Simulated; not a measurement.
# Strontium, simple cubic under LDA: from relaxation to bulk modulus, part 2 of 2

The plan for strontium in the simple cubic structure: relax it, solve it on a dense k-mesh, switch on spin-orbit coupling, then scale the cell to 7 volumes from 88 to 112 % of the relaxed one and try a fit of the equation of state. The k-meshes are 8×8×8 for the relaxation; 14×14×14 for the dense run; 9×9×9 for spin-orbit coupling; 10×10×10 for the volumes.

DFT, LDA (PW92), plane waves (420 eV) with PAW, scalar-relativistic. The steps go on from the part before.

## 5. Equation of state: 88 %

This is Sr in the simple cubic structure; at room conditions it is fcc.

input.yaml

```yaml
crystal:
  lattice:
    - [3.5156038845, 0.0, 0.0]
    - [0.0, 3.5156038845, 0.0]
    - [0.0, 0.0, 3.5156038845]
  atoms:
    - { symbol: Sr, position: [0.0, 0.0, 0.0] }
hamiltonian:
  xc: lda
  pseudopotentials:
    kind: paw
    paw:
      Sr: "pseudopotentials/Sr.paw"
basis:
  ecutwfc: 420
  fft_grid_basis: typed
kpoints:
  mp_grid: { grid: [10, 10, 10], shift: [0, 0, 0] }
magnetization:
  spin_polarized: false
scf:
  occupations: { method: fermi_dirac, width: 0.1 }
  lower_state_search: "off"
output:
  stress: true
```

Started as:

```sh
$ dft run input.yaml --threads 2 --pin off --max-ram 5120MiB --backend cpu --events-out ev --progress --plain --runs-dir out
```

Standard output, shortened:

```text
Warning: <dir> the record states the generating functional pbe (its physics header spells it `PBE`), which answers neither for hamiltonian.xc's functional nor for the lda family's — results may be inconsistent (PPs are generated against a specific XC)
Warning: RAYON_NUM_THREADS=2 ignored (pool sized by the plan → 2); use --threads N
[...]
Pseudopotentials: kind: paw
Pseudopotential: Sr, paw, valence charge 10, recommended cutoff 420 eV (normal), <dir>
Functional definition: SPW92
[...]
Crystal: 1 atoms, lattice volume = 43.451 Å³
Basis set: ecut = 420 eV, 847 PW (Γ)
Bands: 9, of which v1, the nominal top of the filled ones, is band 5 counted from 1 (4 counted from 0)
Symmetry: 48 space group operations
Space group: Pm-3m (ITA 221), of the structure as read, at distance tolerance 3.5e-5 Å
k-points: 56 of 1000
[...]
SCF iter   1: F=—  HF=-3443.933082 eV  |F-HF|=—  |Δ(HF+E_count)|=         —  Δρ=3.60e-3  dr2=3.07e-3  ethr=1.77e-3  ⟨swp⟩=6.2  Hψ=4396  notcnv=0
[...]
SCF iter   6: F=-3443.933108 eV  HF=-3443.933108 eV  |F-HF|=2.82e-11  |Δ(HF+E_count)|=   2.97e-9  Δρ=4.61e-7  dr2=6.94e-11  ethr=8.97e-11  ⟨swp⟩=2.1  Hψ=1812  notcnv=0
[...]
SCF converged after 6 iterations
Free energy (F): -3443.933108 eV
[...]
E sigma→0 (E₀):  -3443.920851 eV
Entropy (-TS):   -0.024514 eV (-24.514 meV/atom)
Fermi energy:    6.442740 eV
[...]
--- Stress (GPa, compression-positive) ---
        1.307664      -0.000000       0.000000
        0.000000       1.307664       0.000000
        0.000000       0.000000       1.307664
  P = ⅓ Tr σ = 1.3077 GPa (13.077 kbar)
```

It took 0.72 s on 2 threads of Arm Neoverse V1, shared host; peak memory 0.26 GiB.

## 6. Equation of state: 92 %

Edit input.yaml of step 5 so:

```diff
@@ -2,5 +2,5 @@
   lattice:
-    - [3.5156038845, 0.0, 0.0]
-    - [0.0, 3.5156038845, 0.0]
-    - [0.0, 0.0, 3.5156038845]
+    - [3.5680833213, 0.0, 0.0]
+    - [0.0, 3.5680833213, 0.0]
+    - [0.0, 0.0, 3.5680833213]
   atoms:
@@ -25 +25,5 @@
   stress: true
+  write_density: true
+  write_potential: true
+  elf: true
+  volumetric_format: npy
```

Started as:

```sh
$ dft run input.yaml --threads 2 --pin off --max-ram 5120MiB --backend cpu --events-out ev --progress --plain --runs-dir out
```

Standard output, shortened:

```text
Warning: <dir> the record states the generating functional pbe (its physics header spells it `PBE`), which answers neither for hamiltonian.xc's functional nor for the lda family's — results may be inconsistent (PPs are generated against a specific XC)
Warning: RAYON_NUM_THREADS=2 ignored (pool sized by the plan → 2); use --threads N
[...]
Pseudopotentials: kind: paw
Pseudopotential: Sr, paw, valence charge 10, recommended cutoff 420 eV (normal), <dir>
Functional definition: SPW92
[...]
Crystal: 1 atoms, lattice volume = 45.426 Å³
Basis set: ecut = 420 eV, 895 PW (Γ)
Bands: 9, of which v1, the nominal top of the filled ones, is band 5 counted from 1 (4 counted from 0)
Symmetry: 48 space group operations
Space group: Pm-3m (ITA 221), of the structure as read, at distance tolerance 3.6e-5 Å
k-points: 56 of 1000
[...]
SCF iter   1: F=—  HF=-3443.945672 eV  |F-HF|=—  |Δ(HF+E_count)|=         —  Δρ=3.48e-3  dr2=2.56e-3  ethr=1.77e-3  ⟨swp⟩=6.2  Hψ=4405  notcnv=0
[...]
SCF iter   6: F=-3443.945675 eV  HF=-3443.945675 eV  |F-HF|=7.73e-12  |Δ(HF+E_count)|=  1.38e-10  Δρ=2.81e-7  dr2=2.22e-11  ethr=5.79e-11  ⟨swp⟩=6.1  Hψ=3100  notcnv=0
[...]
SCF converged after 6 iterations
Free energy (F): -3443.945675 eV
[...]
E sigma→0 (E₀):  -3443.932079 eV
Entropy (-TS):   -0.027192 eV (-27.192 meV/atom)
Fermi energy:    6.087043 eV
[...]
--- Stress (GPa, compression-positive) ---
        0.750302      -0.000000       0.000000
        0.000000       0.750302       0.000000
        0.000000       0.000000       0.750302
  P = ⅓ Tr σ = 0.7503 GPa (7.503 kbar)
--- Band table (eV; the first three rows and the last of 56) ---
  k-point 0: bands = ["-30.2979", "-12.0586", "-12.0586", "-12.0586", "2.4208", "6.6293", "6.6293", "11.9721", "11.9721"]
[...]
```

It took 1.1 s on 2 threads of Arm Neoverse V1, shared host; peak memory 0.27 GiB.

## 7. Equation of state: 96 %

Edit input.yaml of step 6 so:

```diff
@@ -2,5 +2,5 @@
   lattice:
-    - [3.5680833213, 0.0, 0.0]
-    - [0.0, 3.5680833213, 0.0]
-    - [0.0, 0.0, 3.5680833213]
+    - [3.6190628278, 0.0, 0.0]
+    - [0.0, 3.6190628278, 0.0]
+    - [0.0, 0.0, 3.6190628278]
   atoms:
```

Started as:

```sh
$ dft run input.yaml --threads 2 --pin off --max-ram 5120MiB --backend cpu --events-out ev --progress --plain --runs-dir out
```

Standard output, shortened:

```text
Warning: <dir> the record states the generating functional pbe (its physics header spells it `PBE`), which answers neither for hamiltonian.xc's functional nor for the lda family's — results may be inconsistent (PPs are generated against a specific XC)
Warning: RAYON_NUM_THREADS=2 ignored (pool sized by the plan → 2); use --threads N
[...]
Pseudopotentials: kind: paw
Pseudopotential: Sr, paw, valence charge 10, recommended cutoff 420 eV (normal), <dir>
Functional definition: SPW92
[...]
Crystal: 1 atoms, lattice volume = 47.401 Å³
Basis set: ecut = 420 eV, 925 PW (Γ)
Bands: 9, of which v1, the nominal top of the filled ones, is band 5 counted from 1 (4 counted from 0)
Symmetry: 48 space group operations
Space group: Pm-3m (ITA 221), of the structure as read, at distance tolerance 3.6e-5 Å
k-points: 56 of 1000
[...]
SCF iter   1: F=—  HF=-3443.952067 eV  |F-HF|=—  |Δ(HF+E_count)|=         —  Δρ=3.42e-3  dr2=2.25e-3  ethr=1.77e-3  ⟨swp⟩=6.2  Hψ=4401  notcnv=0
[...]
SCF iter   6: F=-3443.952043 eV  HF=-3443.952043 eV  |F-HF|=9.09e-13  |Δ(HF+E_count)|=   2.11e-9  Δρ=3.75e-7  dr2=2.20e-11  ethr=6.49e-11  ⟨swp⟩=6.3  Hψ=3088  notcnv=0
[...]
SCF converged after 6 iterations
Free energy (F): -3443.952043 eV
[...]
E sigma→0 (E₀):  -3443.936902 eV
Entropy (-TS):   -0.030284 eV (-30.284 meV/atom)
Fermi energy:    5.758656 eV
[...]
--- Stress (GPa, compression-positive) ---
        0.299146      -0.000000       0.000000
        0.000000       0.299146       0.000000
       -0.000000       0.000000       0.299146
  P = ⅓ Tr σ = 0.2991 GPa (2.991 kbar)
--- Band table (eV; the first three rows and the last of 56) ---
  k-point 0: bands = ["-30.6818", "-12.4702", "-12.4702", "-12.4702", "2.1303", "6.3225", "6.3225", "11.4394", "11.4394"]
[...]
```

It took 1.2 s on 2 threads of Arm Neoverse V1, shared host; peak memory 0.27 GiB.

## 8. Equation of state: 100 %

Edit input.yaml of step 7 so:

```diff
@@ -2,5 +2,5 @@
   lattice:
-    - [3.6190628278, 0.0, 0.0]
-    - [0.0, 3.6190628278, 0.0]
-    - [0.0, 0.0, 3.6190628278]
+    - [3.6686451922, 0.0, 0.0]
+    - [0.0, 3.6686451922, 0.0]
+    - [0.0, 0.0, 3.6686451922]
   atoms:
@@ -25,5 +25 @@
   stress: true
-  write_density: true
-  write_potential: true
-  elf: true
-  volumetric_format: npy
```

Started as:

```sh
$ dft run input.yaml --threads 2 --pin off --max-ram 5120MiB --backend cpu --events-out ev --progress --plain --runs-dir out
```

Standard output, shortened:

```text
Warning: <dir> the record states the generating functional pbe (its physics header spells it `PBE`), which answers neither for hamiltonian.xc's functional nor for the lda family's — results may be inconsistent (PPs are generated against a specific XC)
Warning: RAYON_NUM_THREADS=2 ignored (pool sized by the plan → 2); use --threads N
[...]
Pseudopotentials: kind: paw
Pseudopotential: Sr, paw, valence charge 10, recommended cutoff 420 eV (normal), <dir>
Functional definition: SPW92
[...]
Crystal: 1 atoms, lattice volume = 49.376 Å³
Basis set: ecut = 420 eV, 949 PW (Γ)
Bands: 9, of which v1, the nominal top of the filled ones, is band 5 counted from 1 (4 counted from 0)
Symmetry: 48 space group operations
Space group: Pm-3m (ITA 221), of the structure as read, at distance tolerance 3.7e-5 Å
k-points: 56 of 1000
[...]
SCF iter   1: F=—  HF=-3443.953422 eV  |F-HF|=—  |Δ(HF+E_count)|=         —  Δρ=3.39e-3  dr2=2.05e-3  ethr=1.77e-3  ⟨swp⟩=6.3  Hψ=4405  notcnv=0
[...]
SCF iter   6: F=-3443.953409 eV  HF=-3443.953409 eV  |F-HF|=2.27e-12  |Δ(HF+E_count)|=   1.54e-9  Δρ=3.24e-7  dr2=4.52e-11  ethr=8.76e-11  ⟨swp⟩=2.2  Hψ=1832  notcnv=0
[...]
SCF converged after 6 iterations
Free energy (F): -3443.953409 eV
[...]
E sigma→0 (E₀):  -3443.936726 eV
Entropy (-TS):   -0.033367 eV (-33.367 meV/atom)
Fermi energy:    5.453966 eV
[...]
--- Stress (GPa, compression-positive) ---
       -0.064763       0.000000       0.000000
        0.000000      -0.064763       0.000000
        0.000000       0.000000      -0.064763
  P = ⅓ Tr σ = -0.0648 GPa (-0.648 kbar)
```

Run time: 0.9 s. Hardware: 2 threads of Arm Neoverse V1, shared host; peak memory 0.27 GiB.

## 9. Equation of state: 104 %

Edit input.yaml of step 8 so:

```diff
@@ -2,5 +2,5 @@
   lattice:
-    - [3.6686451922, 0.0, 0.0]
-    - [0.0, 3.6686451922, 0.0]
-    - [0.0, 0.0, 3.6686451922]
+    - [3.7169223758, 0.0, 0.0]
+    - [0.0, 3.7169223758, 0.0]
+    - [0.0, 0.0, 3.7169223758]
   atoms:
@@ -25 +25,5 @@
   stress: true
+  write_density: true
+  write_potential: true
+  elf: true
+  volumetric_format: npy
```

Started as:

```sh
$ dft run input.yaml --threads 2 --pin off --max-ram 5120MiB --backend cpu --events-out ev --progress --plain --runs-dir out
```

Standard output, shortened:

```text
Warning: <dir> the record states the generating functional pbe (its physics header spells it `PBE`), which answers neither for hamiltonian.xc's functional nor for the lda family's — results may be inconsistent (PPs are generated against a specific XC)
Warning: RAYON_NUM_THREADS=2 ignored (pool sized by the plan → 2); use --threads N
[...]
Pseudopotentials: kind: paw
Pseudopotential: Sr, paw, valence charge 10, recommended cutoff 420 eV (normal), <dir>
Functional definition: SPW92
[...]
Crystal: 1 atoms, lattice volume = 51.351 Å³
Basis set: ecut = 420 eV, 1021 PW (Γ)
Bands: 9, of which v1, the nominal top of the filled ones, is band 5 counted from 1 (4 counted from 0)
Symmetry: 48 space group operations
Space group: Pm-3m (ITA 221), of the structure as read, at distance tolerance 3.7e-5 Å
k-points: 56 of 1000
[...]
SCF iter   1: F=—  HF=-3443.950607 eV  |F-HF|=—  |Δ(HF+E_count)|=         —  Δρ=3.37e-3  dr2=1.92e-3  ethr=1.77e-3  ⟨swp⟩=6.5  Hψ=4402  notcnv=0
[...]
SCF iter   6: F=-3443.950719 eV  HF=-3443.950719 eV  |F-HF|=4.77e-11  |Δ(HF+E_count)|=   1.30e-9  Δρ=3.69e-7  dr2=7.82e-11  ethr=6.21e-11  ⟨swp⟩=6.7  Hψ=3435  notcnv=0
[...]
SCF converged after 6 iterations
Free energy (F): -3443.950719 eV
[...]
E sigma→0 (E₀):  -3443.932665 eV
Entropy (-TS):   -0.036107 eV (-36.107 meV/atom)
Fermi energy:    5.170761 eV
[...]
--- Stress (GPa, compression-positive) ---
       -0.362135       0.000000       0.000000
        0.000000      -0.362135       0.000000
        0.000000       0.000000      -0.362135
  P = ⅓ Tr σ = -0.3621 GPa (-3.621 kbar)
--- Band table (eV; the first three rows and the last of 56) ---
  k-point 0: bands = ["-31.3773", "-13.2078", "-13.2078", "-13.2078", "1.6244", "5.7730", "5.7730", "10.4892", "10.4892"]
[...]
```

It took 1.4 s on 2 threads of Arm Neoverse V1, shared host; peak memory 0.28 GiB.

## 10. Equation of state: 108 %

Edit input.yaml of step 9 so:

```diff
@@ -2,5 +2,5 @@
   lattice:
-    - [3.7169223758, 0.0, 0.0]
-    - [0.0, 3.7169223758, 0.0]
-    - [0.0, 0.0, 3.7169223758]
+    - [3.7639770214, 0.0, 0.0]
+    - [0.0, 3.7639770214, 0.0]
+    - [0.0, 0.0, 3.7639770214]
   atoms:
@@ -25,5 +25 @@
   stress: true
-  write_density: true
-  write_potential: true
-  elf: true
-  volumetric_format: npy
```

Started as:

```sh
$ dft run input.yaml --threads 2 --pin off --max-ram 5120MiB --backend cpu --events-out ev --progress --plain --runs-dir out
```

Standard output, shortened:

```text
Warning: <dir> the record states the generating functional pbe (its physics header spells it `PBE`), which answers neither for hamiltonian.xc's functional nor for the lda family's — results may be inconsistent (PPs are generated against a specific XC)
Warning: RAYON_NUM_THREADS=2 ignored (pool sized by the plan → 2); use --threads N
[...]
Pseudopotentials: kind: paw
Pseudopotential: Sr, paw, valence charge 10, recommended cutoff 420 eV (normal), <dir>
Functional definition: SPW92
[...]
Crystal: 1 atoms, lattice volume = 53.326 Å³
Basis set: ecut = 420 eV, 1021 PW (Γ)
Bands: 9, of which v1, the nominal top of the filled ones, is band 5 counted from 1 (4 counted from 0)
Symmetry: 48 space group operations
Space group: Pm-3m (ITA 221), of the structure as read, at distance tolerance 3.8e-5 Å
k-points: 56 of 1000
[...]
SCF iter   1: F=—  HF=-3443.944515 eV  |F-HF|=—  |Δ(HF+E_count)|=         —  Δρ=3.36e-3  dr2=1.93e-3  ethr=1.77e-3  ⟨swp⟩=6.6  Hψ=4401  notcnv=0
[...]
SCF iter   6: F=-3443.944682 eV  HF=-3443.944682 eV  |F-HF|=3.41e-9  |Δ(HF+E_count)|=   1.42e-8  Δρ=2.73e-6  dr2=5.76e-9  ethr=1.00e-9  ⟨swp⟩=4.3  Hψ=1617  notcnv=0
[...]
SCF converged after 6 iterations
Free energy (F): -3443.944682 eV
[...]
E sigma→0 (E₀):  -3443.925481 eV
Entropy (-TS):   -0.038402 eV (-38.402 meV/atom)
Fermi energy:    4.907386 eV
[...]
--- Stress (GPa, compression-positive) ---
       -0.610264       0.000000       0.000000
        0.000000      -0.610264       0.000000
        0.000000       0.000000      -0.610264
  P = ⅓ Tr σ = -0.6103 GPa (-6.103 kbar)
```

It took 0.9 s on 2 threads of Arm Neoverse V1, shared host; peak memory 0.28 GiB.

## 11. Equation of state: 112 %

Edit input.yaml of step 10 so:

```diff
@@ -2,5 +2,5 @@
   lattice:
-    - [3.7639770214, 0.0, 0.0]
-    - [0.0, 3.7639770214, 0.0]
-    - [0.0, 0.0, 3.7639770214]
+    - [3.8098837045, 0.0, 0.0]
+    - [0.0, 3.8098837045, 0.0]
+    - [0.0, 0.0, 3.8098837045]
   atoms:
```

Started as:

```sh
$ dft run input.yaml --threads 2 --pin off --max-ram 5120MiB --backend cpu --events-out ev --progress --plain --runs-dir out
```

Standard output, shortened:

```text
Warning: <dir> the record states the generating functional pbe (its physics header spells it `PBE`), which answers neither for hamiltonian.xc's functional nor for the lda family's — results may be inconsistent (PPs are generated against a specific XC)
Warning: RAYON_NUM_THREADS=2 ignored (pool sized by the plan → 2); use --threads N
[...]
Pseudopotentials: kind: paw
Pseudopotential: Sr, paw, valence charge 10, recommended cutoff 420 eV (normal), <dir>
Functional definition: SPW92
[...]
Crystal: 1 atoms, lattice volume = 55.301 Å³
Basis set: ecut = 420 eV, 1045 PW (Γ)
Bands: 9, of which v1, the nominal top of the filled ones, is band 5 counted from 1 (4 counted from 0)
Symmetry: 48 space group operations
Space group: Pm-3m (ITA 221), of the structure as read, at distance tolerance 3.8e-5 Å
k-points: 56 of 1000
[...]
SCF iter   1: F=—  HF=-3443.935683 eV  |F-HF|=—  |Δ(HF+E_count)|=         —  Δρ=3.35e-3  dr2=1.97e-3  ethr=1.77e-3  ⟨swp⟩=6.7  Hψ=4378  notcnv=0
[...]
SCF iter   6: F=-3443.935826 eV  HF=-3443.935826 eV  |F-HF|=1.16e-9  |Δ(HF+E_count)|=   1.14e-8  Δρ=1.65e-6  dr2=2.08e-9  ethr=4.83e-10  ⟨swp⟩=2.8  Hψ=1950  notcnv=0
[...]
SCF converged after 6 iterations
Free energy (F): -3443.935826 eV
[...]
E sigma→0 (E₀):  -3443.915663 eV
Entropy (-TS):   -0.040326 eV (-40.326 meV/atom)
Fermi energy:    4.662405 eV
[...]
--- Stress (GPa, compression-positive) ---
       -0.821092       0.000000       0.000000
        0.000000      -0.821092       0.000000
        0.000000       0.000000      -0.821092
  P = ⅓ Tr σ = -0.8211 GPa (-8.211 kbar)
```

Run time: 1.1 s. Hardware: 2 threads of Arm Neoverse V1, shared host; peak memory 0.28 GiB.

## 12. Fitting the volumes

All volumes keep the relaxed shape and fractional coordinates.

```tsv
V (Å³/atom)	E − E₀ (meV/atom)	P from the stress (GPa)	P from the fit (GPa)
43.451	16.5	1.31	1.21
45.426	5.3	0.75	0.63
47.401	0.5	0.30	0.18
49.376	0.7	-0.06	-0.18
51.351	4.7	-0.36	-0.47
53.326	11.9	-0.61	-0.70
55.301	21.7	-0.82	-0.88
```

A third-order Birch-Murnaghan fit gives V₀ = 48.310 Å³/atom, B₀ = 8.9 GPa and B₀′ = 4.7; it misses no point by more than 0.06 meV/atom.

Fit and stress differ a little: one follows E(σ → 0), the other the smeared free energy.

## 13. Results

The summary covers parts 1 to 2.

| quantity | value |
| --- | --- |
| space group (spins left aside) | Pm-3m (No. 221) |
| conventional cell | a = 3.669 Å |
| volume | 49.376 Å³/atom |
| shortest distance | 3.669 Å |
| gap on the mesh | none (levels filled in part) |
| relative to fcc | +379 meV/atom |
| highest ELF outside the cores | 0.63, 3.01 Å from the nearest atom |
| V₀, B₀, B₀′ | 48.310 Å³/atom, 8.9 GPa, 4.7 |

What this shows: The relaxation shrank the cell by 18.8 % in volume. Against the reference form of strontium (fcc, computed apart with the same settings) it stands 379 meV/atom higher, so it is far from stable. No gap shows: it is a metal or semimetal at this level. Totals with and without spin-orbit coupling (-0.59 eV/atom apart) can't be read as binding, since the two-component data shift the zero of energy. The fitted modulus is 8.9 GPa, a soft solid. The symmetry was held, so the structure may be unstable against distortions that break it.
